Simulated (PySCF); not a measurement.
# C2H4BrF: NMR shieldings, spin-spin couplings, relativistic core levels

Aim: compute the NMR shieldings, spin-spin couplings, relativistic core levels of C2H4BrF (`C[C@@H](F)Br`).

Programs: PySCF 2.14.0, with routines of our own; each step states its level. All values are computed. Atoms count from 0.

### Step 1. The starting structure

8 atoms, charge 0, multiplicity 1; geometry from: GFN2-xTB.

### Step 2. Geometry optimisation at PBE0-D3(BJ)/def2-SVP

Job settings and geometry (Å):

```
{"job": {"xc": "PBE0", "basis": "def2-SVP", "d3": "d3bj", "grid": 1, "maxiter": 30, "shake": 0.01, "kind": "geom"}, "charge": 0, "multiplicity": 1}
C     -0.788660    -0.177720    -0.017700
C      0.629840     0.279990    -0.054010
F      0.899260     1.096280     0.983760
Br     1.873600    -1.270000     0.064060
H     -1.453590     0.718010    -0.103680
H     -1.030060    -0.666070     0.907650
H     -1.003040    -0.818620    -0.857150
H      0.927800     0.818990    -0.975390
```

Run with:

```sh
$ OMP_NUM_THREADS=1 python heavy_run.py task.json out
```

The driver reads the jobs from task.json and runs them one after another.

Log:

```text
step   0  E = -2751.68439525  max force = 0.026926
step   1  E = -2751.68309467  max force = 0.012461
step   2  E = -2751.68562340  max force = 0.007566
step   3  E = -2751.68593153  max force = 0.001896
step   4  E = -2751.68597657  max force = 0.000517
step   5  E = -2751.68599852  max force = 0.000960
step   6  E = -2751.68601858  max force = 0.000899
step   7  E = -2751.68602361  max force = 0.000334
optimisation converged
```

Run time: 22 s. Hardware: 1 thread of Intel Xeon Platinum 8488C, shared host; peak memory 0.39 GiB.

Along the way: (the energy doesn't fall at every step)

```csv
step,energy from step 0 (eV),largest force component (eV/Å)
0,0.0000,1.3846
1,0.0354,0.6408
2,-0.0334,0.3891
3,-0.0418,0.0975
4,-0.0430,0.0266
5,-0.0436,0.0494
6,-0.0442,0.0462
7,-0.0443,0.0172
```

Distances of close pairs at the start and the end, largest changes first:

```csv
bond,before (Å),after (Å),change (Å)
C1–Br3,1.991,1.958,-0.032
C0–H5,1.074,1.099,+0.025
C0–H6,1.078,1.098,+0.020
C0–H4,1.119,1.101,-0.018
C0–C1,1.491,1.501,+0.010
C1–H7,1.108,1.100,-0.008
C1–F2,1.348,1.352,+0.004
```

The final coordinates are the input of the step that follows.

| at the end point | value |
| --- | --- |
| point group (found at 0.08 Å tolerance) | C1 |
| rotational constants (GHz, main isotopes) | 9.066, 2.868, 2.306 |
| dipole moment (D) | 2.16 |

### Step 3. NMR shieldings: PBE0/pcJ-2 Br:dyall-v3z (triple-zeta basis), spin–orbit

Job settings and geometry (Å):

```
{"job": {"kind": "hnmr", "xc": "PBE0", "basis": {"default": "pcJ-2", "Br": "dyall-v3z"}, "rel": "so"}, "charge": 0, "multiplicity": 1}
C     -0.648829     0.385783    -0.306161
C      0.639508    -0.219500     0.170010
F      1.177862     0.527102     1.159986
Br     0.352466    -2.037586     0.839247
H     -0.449010     1.405702    -0.670518
H     -1.371421     0.439437     0.520117
H     -1.078557    -0.207345    -1.123882
H      1.385553    -0.335351    -0.629936
```

Method: PBE0/pcJ-2 Br:dyall-v3z GIAO NMR shielding, X2C with spin-orbit coupling, screened-nuclear two-electron part, Gaussian nuclei, gas phase.

Log:

```text
spin-free SCF
coarse grid: 32880 points
cycle   1  E = -2784.4740662519  dE =  2.284e-01  |g| = 5.725e-01  |ddm| = 1.723e+00
cycle   2  E = -2784.4179761774  dE =  5.609e-02  |g| = 8.193e-01  |ddm| = 6.176e-01
cycle   3  E = -2784.5272894427  dE = -1.093e-01  |g| = 8.256e-02  |ddm| = 3.665e-01
cycle   4  E = -2784.5282112128  dE = -9.218e-04  |g| = 3.724e-02  |ddm| = 5.492e-02
cycle   5  E = -2784.5285130546  dE = -3.018e-04  |g| = 6.596e-03  |ddm| = 2.136e-02
cycle   6  E = -2784.5285202539  dE = -7.199e-06  |g| = 6.683e-04  |ddm| = 4.074e-03
final grid: 68584 points
cycle   7  E = -2784.5284941133  dE = -7.233e-07  |g| = 4.441e-03  |ddm| = 1.627e-03
cycle   8  E = -2784.5284940987  dE =  1.460e-08  |g| = 6.944e-04  |ddm| = 7.253e-04
cycle   9  E = -2784.5284940740  dE =  2.477e-08  |g| = 7.914e-04  |ddm| = 7.516e-04
cycle  10  E = -2784.5284941731  dE = -9.918e-08  |g| = 9.178e-05  |ddm| = 4.186e-04
cycle  11  E = -2784.5284941745  dE = -1.361e-09  |g| = 1.022e-05  |ddm| = 5.568e-05
converged SCF energy = -2784.5284941745
two-component SCF
cycle   1  E = -2784.4607446767  dE = -2.784e+03  |FDS-SDF| = 2.628e+01
cycle   2  E = -2784.6079166858  dE = -1.472e-01  |FDS-SDF| = 9.681e-02
cycle   3  E = -2784.6080511624  dE = -1.345e-04  |FDS-SDF| = 4.149e-03
cycle   4  E = -2784.6080612253  dE = -1.006e-05  |FDS-SDF| = 1.988e-03
cycle   5  E = -2784.6080625633  dE = -1.338e-06  |FDS-SDF| = 1.010e-03
cycle   6  E = -2784.6080631454  dE = -5.821e-07  |FDS-SDF| = 1.861e-04
cycle   7  E = -2784.6080631657  dE = -2.026e-08  |FDS-SDF| = 1.238e-04
cycle   8  E = -2784.6080631696  dE = -3.949e-09  |FDS-SDF| = 1.222e-05
converged, E = -2784.6080631696

Field gradients (au) and densities at the nuclei (bohr^-3)
atom        Vxx        Vyy        Vzz        centre      nuclear mean
  0 C     -0.0408    -0.0548     0.0956        126.498        126.494
  1 C      0.0631     0.4173    -0.4804        126.598        126.594
  2 F     -1.2915    -1.6040     2.8955        452.732        452.711
  3 Br    -3.6278    -3.9614     7.5892      44134.296      43494.774
  4 H     -0.1285    -0.1382     0.2667          0.473          0.473
  5 H     -0.1292    -0.1388     0.2679          0.473          0.473
  6 H     -0.1308    -0.1402     0.2711          0.474          0.474
  7 H     -0.1198    -0.1337     0.2535          0.486          0.486
without picture change
  3 Br                           7.8622                     78479.403

Core orbital energies (eV)
atom   shell        mean    spread
  3 Br 1s       -13364.694   0.000
  3 Br 2s        -1753.978   0.000
  3 Br 3s         -246.970   0.000
  3 Br 4s          -22.185   0.000
  3 Br 2p1/2     -1577.638   0.000
  3 Br 2p3/2     -1530.227   0.063
  3 Br 3p1/2      -185.266   0.000
  3 Br 3p3/2      -178.316   0.193
  3 Br 3d3/2       -71.337   0.220
  3 Br 3d5/2       -70.248   0.294

Shielding tensors (ppm)
atom      isotropic    diamagn.    paramagn.     s11        s22        s33       span
  0 C       154.42      243.67      -89.25     132.98     147.16     183.12      50.15
  1 C        88.72      235.30     -146.58      50.23      82.89     133.03      82.80
  2 F       317.81      465.86     -148.04     245.18     309.58     398.68     153.50
  3 Br     2265.93     2983.31     -717.38    1577.66    2024.98    3195.16    1617.50
  4 H        29.21       29.08        0.13      24.65      26.61      36.37      11.72
  5 H        29.14       29.13        0.02      25.33      28.65      33.45       8.13
  6 H        29.49       29.18        0.32      24.95      28.49      35.04      10.09
  7 H        24.58       27.53       -2.95      20.69      23.76      29.29       8.59
```

Run time: 3.1 min. Hardware: 1 thread of Intel Xeon Platinum 8488C, shared host; peak memory 1.8 GiB.

From this job:

```csv
quantity,value
energy from spin-orbit coupling,-0.0796 Eh
```

Orbitals, density, ELF and potential are computed afterwards from the orbital file.

Frontier orbitals at PBE0/dyall-v3z+pcJ-2, with the share of their density that lies nearest to each atom:

```csv
orbital,energy (eV),lies on
HOMO,-8.05,Br3 87 %
LUMO,-0.25,Br3 48 %; C1 30 %; H7 9 %
```

ELF in a plane through or near 4 of the atoms.

Ten even steps from ' ' (0.00) to '@' (1.00):
```
                                                        
                                                        
                                                        
                                                        
                ..::::::..          ..                  
              ..::====++--..    ..++%%%%**..            
              ..::==++++--..    **@@@@@@@@**..          
                ..::==++--::::--%%@@@@@@@@%%--          
                  ::====::++++++%%@@@@@@@@##::          
      ..::::::..::====::..%%@@**--**%%%%**::            
    ..++**####****##%%**++%%%%--%%..++==::              
    --**%%%%%%==::==####======++++##**--..              
    --##%%%%**::++::--**::..::==####**==..              
    ::**%%%%==++**==--**--    ::++++==::..              
    ..==**##**::::--##%%++..    ..::::..                
      ..--==**####%%%%%%**::                            
          ..--++**####**==..                            
            ..--========::                              
                  ....                                  
                                                        
```
The map spans 8.8 Å across and 7.8 Å up, centred on the molecule. Atoms in the plane (x, y in Å): C0 (0.8, -0.1), C1 (-0.6, 0.2), Br3 (-1.8, -1.3), H4 (1.4, 0.8).

On the surface of density 0.002 e/bohr³ the electrostatic potential runs from -0.77 V near F2 to 1.32 V near H7.

### Step 4. Spin-spin couplings: PBE0/pcJ-2 Br:dyall-v3z (triple-zeta basis), spin–orbit

The job, as its differences from that of step 3:

```diff
@@ -1,2 +1,2 @@
-{"job": {"kind": "hnmr", "xc": "PBE0", "basis": {"default": "pcJ-2", "Br": "dyall-v3z"}, "rel": "so"}, "charge": 0, "multiplicity": 1}
+{"job": {"kind": "hj", "xc": "PBE0", "basis": {"default": "pcJ-2", "Br": "dyall-v3z"}, "rel": "so", "atoms": [3]}, "charge": 0, "multiplicity": 1}
 C     -0.648829     0.385783    -0.306161
```

With the program's defaults for keys left out, this is: PBE0/pcJ-2 Br:dyall-v3z indirect spin-spin coupling, X2C with spin-orbit coupling, screened-nuclear two-electron part, Gaussian nuclei, gas phase.

Log:

```text
spin-free SCF
coarse grid: 32880 points
cycle   1  E = -2784.4740662519  dE =  2.284e-01  |g| = 5.725e-01  |ddm| = 1.723e+00
cycle   2  E = -2784.4179761774  dE =  5.609e-02  |g| = 8.193e-01  |ddm| = 6.176e-01
cycle   3  E = -2784.5272894427  dE = -1.093e-01  |g| = 8.256e-02  |ddm| = 3.665e-01
cycle   4  E = -2784.5282112128  dE = -9.218e-04  |g| = 3.724e-02  |ddm| = 5.492e-02
cycle   5  E = -2784.5285130546  dE = -3.018e-04  |g| = 6.596e-03  |ddm| = 2.136e-02
cycle   6  E = -2784.5285202539  dE = -7.199e-06  |g| = 6.683e-04  |ddm| = 4.074e-03
final grid: 68584 points
cycle   7  E = -2784.5284941133  dE = -7.233e-07  |g| = 4.441e-03  |ddm| = 1.627e-03
cycle   8  E = -2784.5284940987  dE =  1.460e-08  |g| = 6.944e-04  |ddm| = 7.253e-04
cycle   9  E = -2784.5284940740  dE =  2.477e-08  |g| = 7.914e-04  |ddm| = 7.516e-04
cycle  10  E = -2784.5284941731  dE = -9.918e-08  |g| = 9.178e-05  |ddm| = 4.186e-04
cycle  11  E = -2784.5284941745  dE = -1.361e-09  |g| = 1.022e-05  |ddm| = 5.568e-05
converged SCF energy = -2784.5284941745
two-component SCF
cycle   1  E = -2784.4607446767  dE = -2.784e+03  |FDS-SDF| = 2.628e+01
cycle   2  E = -2784.6079166858  dE = -1.472e-01  |FDS-SDF| = 9.681e-02
cycle   3  E = -2784.6080511624  dE = -1.345e-04  |FDS-SDF| = 4.149e-03
cycle   4  E = -2784.6080612253  dE = -1.006e-05  |FDS-SDF| = 1.988e-03
cycle   5  E = -2784.6080625633  dE = -1.338e-06  |FDS-SDF| = 1.010e-03
cycle   6  E = -2784.6080631454  dE = -5.821e-07  |FDS-SDF| = 1.861e-04
cycle   7  E = -2784.6080631657  dE = -2.026e-08  |FDS-SDF| = 1.238e-04
cycle   8  E = -2784.6080631696  dE = -3.949e-09  |FDS-SDF| = 1.222e-05
converged, E = -2784.6080631696

Indirect spin-spin couplings
  i        j     bonds      J/Hz   K/1e19 T2/J   anisotropy/Hz
  3  79Br   0  13C    2        5.60        7.38        35.9
  3  79Br   1  13C    1     -131.46     -173.08       125.2
  3  79Br   2  19F    2      133.52       46.97       202.0
  3  79Br   4   1H    3       22.01        7.29        51.9
  3  79Br   5   1H    3        6.75        2.23        14.7
  3  79Br   6   1H    3        0.31        0.10         8.7
  3  79Br   7   1H    2       28.86        9.56       -20.4
```

Run time: 2.4 min. Hardware: 1 thread of Intel Xeon Platinum 8488C, shared host; peak memory 1.5 GiB.

From this job:

```csv
quantity,value
energy from spin-orbit coupling,-0.0796 Eh
```

### Step 5. Relativistic core levels: PBE0/pcJ-2 Br:dyall-v3z (triple-zeta basis), spin–orbit

The job, as its differences from that of step 4:

```diff
@@ -1,2 +1,2 @@
-{"job": {"kind": "hj", "xc": "PBE0", "basis": {"default": "pcJ-2", "Br": "dyall-v3z"}, "rel": "so", "atoms": [3]}, "charge": 0, "multiplicity": 1}
+{"job": {"kind": "hxps", "xc": "PBE0", "basis": {"default": "pcJ-2", "Br": "dyall-v3z"}, "rel": "so", "holes": [[3, "3d"]]}, "charge": 0, "multiplicity": 1}
 C     -0.648829     0.385783    -0.306161
```

With the program's defaults for keys left out, this is: PBE0/pcJ-2 Br:dyall-v3z core ionisation, delta-SCF with one localised hole, X2C with spin-orbit coupling, screened-nuclear two-electron part, Gaussian nuclei, gas phase.

Log:

```text
spin-free SCF
coarse grid: 32880 points
cycle   1  E = -2784.4740662519  dE =  2.284e-01  |g| = 5.725e-01  |ddm| = 1.723e+00
cycle   2  E = -2784.4179761774  dE =  5.609e-02  |g| = 8.193e-01  |ddm| = 6.176e-01
cycle   3  E = -2784.5272894427  dE = -1.093e-01  |g| = 8.256e-02  |ddm| = 3.665e-01
cycle   4  E = -2784.5282112128  dE = -9.218e-04  |g| = 3.724e-02  |ddm| = 5.492e-02
cycle   5  E = -2784.5285130546  dE = -3.018e-04  |g| = 6.596e-03  |ddm| = 2.136e-02
cycle   6  E = -2784.5285202539  dE = -7.199e-06  |g| = 6.683e-04  |ddm| = 4.074e-03
final grid: 68584 points
cycle   7  E = -2784.5284941133  dE = -7.233e-07  |g| = 4.441e-03  |ddm| = 1.627e-03
cycle   8  E = -2784.5284940987  dE =  1.460e-08  |g| = 6.944e-04  |ddm| = 7.253e-04
cycle   9  E = -2784.5284940740  dE =  2.477e-08  |g| = 7.914e-04  |ddm| = 7.516e-04
cycle  10  E = -2784.5284941731  dE = -9.918e-08  |g| = 9.178e-05  |ddm| = 4.186e-04
cycle  11  E = -2784.5284941745  dE = -1.361e-09  |g| = 1.022e-05  |ddm| = 5.568e-05
converged SCF energy = -2784.5284941745
two-component SCF
cycle   1  E = -2784.4607446767  dE = -2.784e+03  |FDS-SDF| = 2.628e+01
cycle   2  E = -2784.6079166858  dE = -1.472e-01  |FDS-SDF| = 9.681e-02
cycle   3  E = -2784.6080511624  dE = -1.345e-04  |FDS-SDF| = 4.149e-03
cycle   4  E = -2784.6080612253  dE = -1.006e-05  |FDS-SDF| = 1.988e-03
cycle   5  E = -2784.6080625633  dE = -1.338e-06  |FDS-SDF| = 1.010e-03
cycle   6  E = -2784.6080631454  dE = -5.821e-07  |FDS-SDF| = 1.861e-04
cycle   7  E = -2784.6080631657  dE = -2.026e-08  |FDS-SDF| = 1.238e-04
cycle   8  E = -2784.6080631696  dE = -3.949e-09  |FDS-SDF| = 1.222e-05
converged, E = -2784.6080631696

Field gradients (au) and densities at the nuclei (bohr^-3)
atom        Vxx        Vyy        Vzz        centre      nuclear mean
  0 C     -0.0408    -0.0548     0.0956        126.498        126.494
  1 C      0.0631     0.4173    -0.4804        126.598        126.594
  2 F     -1.2915    -1.6040     2.8955        452.732        452.711
  3 Br    -3.6278    -3.9614     7.5892      44134.296      43494.774
  4 H     -0.1285    -0.1382     0.2667          0.473          0.473
  5 H     -0.1292    -0.1388     0.2679          0.473          0.473
  6 H     -0.1308    -0.1402     0.2711          0.474          0.474
  7 H     -0.1198    -0.1337     0.2535          0.486          0.486
without picture change
  3 Br                           7.8622                     78479.403

Core orbital energies (eV)
atom   shell        mean    spread
  3 Br 1s       -13364.694   0.000
  3 Br 2s        -1753.978   0.000
  3 Br 3s         -246.970   0.000
  3 Br 4s          -22.185   0.000
  3 Br 2p1/2     -1577.638   0.000
  3 Br 2p3/2     -1530.227   0.063
  3 Br 3p1/2      -185.266   0.000
  3 Br 3p3/2      -178.316   0.193
  3 Br 3d3/2       -71.337   0.220
  3 Br 3d5/2       -70.248   0.294

hole in 3d5/2 of atom 3
cycle   1  E = -2781.4537843942  dE = -2.781e+03  |FDS-SDF| = 2.206e+00
cycle   2  E = -2781.5679069501  dE = -1.141e-01  |FDS-SDF| = 2.213e+00
cycle   3  E = -2781.8188253935  dE = -2.509e-01  |FDS-SDF| = 1.525e-01
cycle   4  E = -2781.8206411890  dE = -1.816e-03  |FDS-SDF| = 9.031e-02
cycle   5  E = -2781.8217239949  dE = -1.083e-03  |FDS-SDF| = 1.537e-02
cycle   6  E = -2781.8217591769  dE = -3.518e-05  |FDS-SDF| = 4.394e-03
cycle   7  E = -2781.8217635206  dE = -4.344e-06  |FDS-SDF| = 1.032e-03
cycle   8  E = -2781.8217638376  dE = -3.170e-07  |FDS-SDF| = 2.521e-04
cycle   9  E = -2781.8217638752  dE = -3.754e-08  |FDS-SDF| = 1.442e-04
converged, E = -2781.8217638752

Core binding energies (eV)
atom   line    delta-SCF   -orbital   splitting
  3 Br 3d5/2      75.793      70.25     1.089
```

It took 1.8 min on 1 thread of Intel Xeon Platinum 8488C, shared host; peak memory 1.7 GiB.

In short:

```csv
quantity,value
energy from spin-orbit coupling,-0.0796 Eh
```

### Step 6. Results

| quantity | value |
| --- | --- |
| point group | C1 |
| rotational constants (main isotopes) | 9.07, 2.87, 2.31 GHz |
| energy from spin-orbit coupling (step 3, PBE0/pcJ-2 Br:dyall-v3z (triple-zeta basis), spin–orbit) | -0.0796 Eh |
| shieldings (step 3, PBE0/pcJ-2 Br:dyall-v3z (triple-zeta basis), spin–orbit) | C0 154.4, C1 88.7, F2 317.8, Br3 2265.9 ppm |
| surface potential, least and greatest | -0.77 V and 1.32 V |
| energy from spin-orbit coupling (step 4, PBE0/pcJ-2 Br:dyall-v3z (triple-zeta basis), spin–orbit) | -0.0796 Eh |
| largest reduced coupling (step 4, PBE0/pcJ-2 Br:dyall-v3z (triple-zeta basis), spin–orbit) | Br3–C1: J = -131.5 Hz, K = -173·10¹⁹ T²/J |
| Br3 3d5/2 binding energy (step 5, PBE0/pcJ-2 Br:dyall-v3z (triple-zeta basis), spin–orbit) | 75.8 eV, 3d3/2 76.9 eV |
| energy from spin-orbit coupling (step 5, PBE0/pcJ-2 Br:dyall-v3z (triple-zeta basis), spin–orbit) | -0.0796 Eh |

The optimisation took 7 steps and gained 0.044 eV; among the bonded pairs, C1–Br3 changed most, from 1.991 to 1.958 Å. No frequency check was run at this level, so the end point may be a saddle. In step 3, Br3 has the widest tensor, 1617 ppm.
